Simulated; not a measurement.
# HfZn2: a trial structure relaxed, part 3 of 4

Where does HfZn2 go from the start given, fluorite type (Fm-3m, No. 225)?

DFT PBE, scalar-relativistic, plane waves, PAW.

### 4 Full relaxation

Input file input.yaml:

```yaml
crystal:
  lattice:
    - [0.0, 3.1503243499, 3.1503243499]
    - [3.1503243499, 0.0, 3.1503243499]
    - [3.1503243499, 3.1503243499, 0.0]
  atoms:
    - { symbol: Hf, position: [0.0, 0.0, 0.0] }
    - { symbol: Zn, position: [0.25, 0.25, 0.25] }
    - { symbol: Zn, position: [0.75, 0.75, 0.75] }
basis:
  ecutwfc: 420
kpoints:
  mp_grid: { grid: [12, 12, 12] }
hamiltonian:
  xc: pbe
scf:
  occupations: { method: gaussian, width: 0.1 }
output:
  forces: true
  stress: true
  eigenvalues: true
relax:
  adjacent_minimum: "off"
  f_tol: 0.01
  max_steps: 80
  cell: { stress_tol: 0.05 }
```

Command:

```console
dft run input.yaml --threads 1 --pin off --max-ram 2560MiB --backend cpu --events-out ev --progress --plain --runs-dir out
```

The log of the run (excerpt; [...] marks lines left out):

```text
Warning: RAYON_NUM_THREADS=1 ignored (pool sized by the plan → 1); use --threads N
[...]
Pseudopotentials: kind: paw
Pseudopotential: Hf, paw, valence charge 26, recommended cutoff 420 eV (normal), Hf.paw
Pseudopotential: Zn, paw, valence charge 12, recommended cutoff 420 eV (normal), Zn.paw
Functional definition: PBE
[...]
Crystal: 3 atoms, lattice volume = 62.531 Å³
[...]
--- Relaxed structure (1 steps of the walk, 1 accepted, 1 SCFs on fresh bases) ---
  F+E_penalty+E_count = -22358.17332902 eV   max|allowed force component| = 9.252e-18 eV/Å   (the final SCF, on the basis selected at the relaxed cell)
  cell:  # Å, volume = 62.5311 Å³
    - [0.0, 3.1503243499, 3.1503243499]
    - [3.1503243499, 0.0, 3.1503243499]
    - [3.1503243499, 3.1503243499, 0.0]
  atoms:
    - { symbol: Hf, position: [0.0, 0.0, 0.0] }
    - { symbol: Zn, position: [0.25, 0.25, 0.25] }
    - { symbol: Zn, position: [0.7500000000000001, 0.7500000000000001, 0.7500000000000001] }
```

It took 15 s on 1 thread of Arm Neoverse V2, shared host; peak memory 0.41 GiB.

The steps of the relaxation:

| step | E - E(step 1) (eV/cell) | largest force component (eV/Å) | pressure (GPa) | volume (Å³) |
| --- | --- | --- | --- | --- |
| 1 | 0.0000 | 0.0000 | 0.03 | 62.53 |
| 2 | 0.0000 | 0.0000 | 0.03 | 62.53 |

Step 1 is the start. Step 2 repeats the geometry before it on a plane-wave basis chosen anew for that cell, so its energy need not be comparable with the rows above.

Lengths and angles in the start's conventional setting:

|  | before | after | change |
| --- | --- | --- | --- |
| a (Å) | 6.301 | 6.301 | 0.0 % |
| b (Å) | 6.301 | 6.301 | 0.0 % |
| c (Å) | 6.301 | 6.301 | 0.0 % |
| volume (Å³/atom) | 20.84 | 20.84 | 0.0 % |
| shortest distance (Å) | 2.728 | 2.728 | 0.0 % |
| space group (0.01 Å) | Fm-3m | Fm-3m | same |

The run keeps the 48 symmetry operations of the start, so it could not have lowered the symmetry.

### 5 Reference for the rattle test

Input file input.yaml:

```yaml
crystal:
  lattice:
    - [0.0, 3.1503243499, 3.1503243499]
    - [3.1503243499, 3.1503243499, 0.0]
    - [-3.1503243499, 6.3006486998, -3.1503243499]
  atoms:
    - { symbol: Hf, position: [0.0, 0.0, 0.0] }
    - { symbol: Hf, position: [0.5, 0.5, 0.5] }
    - { symbol: Zn, position: [0.375, 0.375, 0.875] }
    - { symbol: Zn, position: [0.875, 0.875, 0.375] }
    - { symbol: Zn, position: [0.125, 0.125, 0.625] }
    - { symbol: Zn, position: [0.625, 0.625, 0.125] }
basis:
  ecutwfc: 420
kpoints:
  mp_grid: { grid: [6, 6, 6] }
hamiltonian:
  xc: pbe
scf:
  occupations: { method: gaussian, width: 0.1 }
output:
  forces: true
  stress: true
  eigenvalues: true
```

Command:

```console
dft run input.yaml --threads 1 --pin off --max-ram 2560MiB --backend cpu --events-out ev --progress --plain --runs-dir out
```

The log of the run (excerpt; [...] marks lines left out):

```text
Warning: RAYON_NUM_THREADS=1 ignored (pool sized by the plan → 1); use --threads N
[...]
[... 4 set-up lines as earlier in the session ...]
[...]
Crystal: 6 atoms, lattice volume = 125.062 Å³
[...]
  atom   3  Zn    -0.00770701     0.00770701    -0.00770701
  atom   4  Zn    -0.00770701     0.00770701    -0.00770701
  atom   5  Zn     0.00770701    -0.00770701     0.00770701
  atom   6  Zn     0.00770701    -0.00770701     0.00770701
[...]
--- Stress (GPa, compression-positive) ---
       -0.028138      -0.105050       0.105050
       -0.105050      -0.028138      -0.105050
        0.105050      -0.105050      -0.028138
  P = ⅓ Tr σ = -0.0281 GPa (-0.281 kbar)
--- Band table (eV; the first three rows and the last of 32) ---
[...]
```

Run time: 12 s. Hardware: 1 thread of Arm Neoverse V2, shared host; peak memory 0.49 GiB.

The cell is 2 times the relaxed one, so that distortions of longer period can show.

(Continued in part 4 of 4.)
